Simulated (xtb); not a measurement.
# InBrF2 (SMILES [F][In]([F])[Br]) at GFN2-xTB

Wanted: an optimisation with harmonic vibrations of InBrF2. 

Program for the calculation: xtb 6.7.1.

12 further runs of the same task are left out: 12 set aside as unsound or not needed.

### Step 1. The structure to begin with

InBrF2: 4 atoms, total charge 0, spin state singlet. As SMILES, `[F][In]([F])[Br]`. Geometry: relaxed at PBE0-D4/def2-TZVP. The run starts from this shape.

Bond lengths: F1–In2 1.925 Å, In2–F3 1.924 Å, In2–Br4 2.413 Å. Angles: F1–In2–F3 113.7°, F1–In2–Br4 123.2°, F3–In2–Br4 123.2°.

### Step 2. An optimisation with harmonic vibrations at GFN2-xTB

.CHRG reads:

```
0
```

.UHF reads:

```
0
```

struc.xyz reads:

```xyz
4

F      0.76900     0.68650     1.67090
In     0.06550    -0.05140     0.03860
F      0.77600    -1.78680    -0.39400
Br    -1.55500     1.09150    -1.33570
```

Started as:

```sh
$ xtb struc.xyz --ohess vtight --parallel 1 > run.log 2> xtb.err
```

Log:

```text
* xtb version 6.7.1
[...]
          :  # basis functions                  28          :
[...]
          :  # electrons                        24          :
[...]
          :  Hamiltonian                  GFN2-xTB          :
[...]
          :  net charge                          0          :
          :  unpaired electrons                  0          :
[...]
   *** convergence criteria satisfied after 13 iterations ***
[...]
   *** GEOMETRY OPTIMIZATION CONVERGED AFTER 9 ITERATIONS ***
[...]
   *** convergence criteria satisfied after 3 iterations ***
[...]
         ::                     SUMMARY                     ::
         :::::::::::::::::::::::::::::::::::::::::::::::::::::
         :: total energy             -14.883462557565 Eh    ::
         :: gradient norm              0.000003337531 Eh/a0 ::
         :: HOMO-LUMO gap              2.329026253443 eV    ::
         ::.................................................::
         :: SCC energy               -14.890752131677 Eh    ::
         :: -> isotropic ES            0.047281705654 Eh    ::
         :: -> anisotropic ES          0.000821952054 Eh    ::
         :: -> anisotropic XC         -0.007315924757 Eh    ::
         :: -> dispersion             -0.002141001896 Eh    ::
         :: repulsion energy           0.007289574112 Eh    ::
         :: add. restraining           0.000000000000 Eh    ::
         :: total charge              -0.000000000000 e     ::
         :::::::::::::::::::::::::::::::::::::::::::::::::::::
[...]
        12        2.0000           -0.4897678             -13.3273 (HOMO)
        13                         -0.4041776             -10.9982 (LUMO)
[...]
     #   Z          covCN         q      C6AA      α(0)
     1   9 F        0.687    -0.246    11.737     4.045
     2  49 In       2.187     0.462   320.368    38.008
     3   9 F        0.687    -0.246    11.737     4.045
     4  35 Br       0.812     0.030   183.859    21.862
[...]
molecular dipole:
                 x           y           z       tot (Debye)
 q only:       -0.751       0.530      -0.637
   full:       -0.160       0.113      -0.135       0.604
molecular quadrupole (traceless):
[...]
 projected vibrational frequencies (cm⁻¹)
eigval :       -0.00    -0.00    -0.00     0.00     0.00     0.00
eigval :       59.06    82.65    85.41   220.16   338.50   357.16
 reduced masses (amu)
   1: 72.93   2: 79.07   3: 52.96   4: 67.74   5: 54.49   6: 79.37   7: 49.30   8: 58.67
   9: 27.13  10: 77.50  11: 40.90  12: 38.10
 IR intensities (km·mol⁻¹)
   1:  0.02   2:  0.01   3:  0.01   4:  0.01   5:  0.01   6:  0.01   7:  9.36   8: 21.84
   9: 18.07  10:  0.02  11: 30.61  12: 38.77
[...]
          | TOTAL ENERGY              -14.883462557566 Eh   |
          | TOTAL ENTHALPY            -14.873477030093 Eh   |
          | TOTAL FREE ENERGY         -14.913925799149 Eh   |
          | GRADIENT NORM               0.000003295049 Eh/α |
[...]
```

Standard error:

```text
normal termination of xtb
```

It also wrote vibspectrum:

```text
$vibrational spectrum
#  mode     symmetry     wave number   IR intensity    selection rules
#                         cm**(-1)      (km*mol⁻¹)        IR
     1                      -0.00         0.00000          -
     2                      -0.00         0.00000          -
     3                      -0.00         0.00000          -
     4                       0.00         0.00000          -
     5                       0.00         0.00000          -
     6                       0.00         0.00000          -
     7        a             59.06         9.35973         YES
     8        a             82.65        21.84106         YES
     9        a             85.41        18.07128         YES
    10        a            220.16         0.01781         YES
    11        a            338.50        30.60866         YES
    12        a            357.16        38.77262         YES
$end
```

Run time: 0.32 s. Hardware: 1 thread of AMD EPYC, shared host.

### Step 3. Summary of results

Level: GFN2-xTB.

```
                      quantity         value
       total energy at the end  -14.88346 Eh
                 dipole moment        0.60 D
                   HOMO energy     -13.33 eV
                   LUMO energy     -11.00 eV
                 HOMO–LUMO gap       2.33 eV
             dispersion energy  -5.62 kJ/mol
mean polarisability (D4 model)    68.0 bohr³
    lowest harmonic wavenumber       59 cm⁻¹
   highest harmonic wavenumber      357 cm⁻¹
             zero-point energy    6.8 kJ/mol
```

At the final geometry: Bond lengths: F1–In2 1.966 Å, In2–F3 1.966 Å, In2–Br4 2.464 Å. Angles: F1–In2–F3 115.3°, F1–In2–Br4 122.3°, F3–In2–Br4 122.3°. All 6 modes are real, so the shape is a minimum at this level.
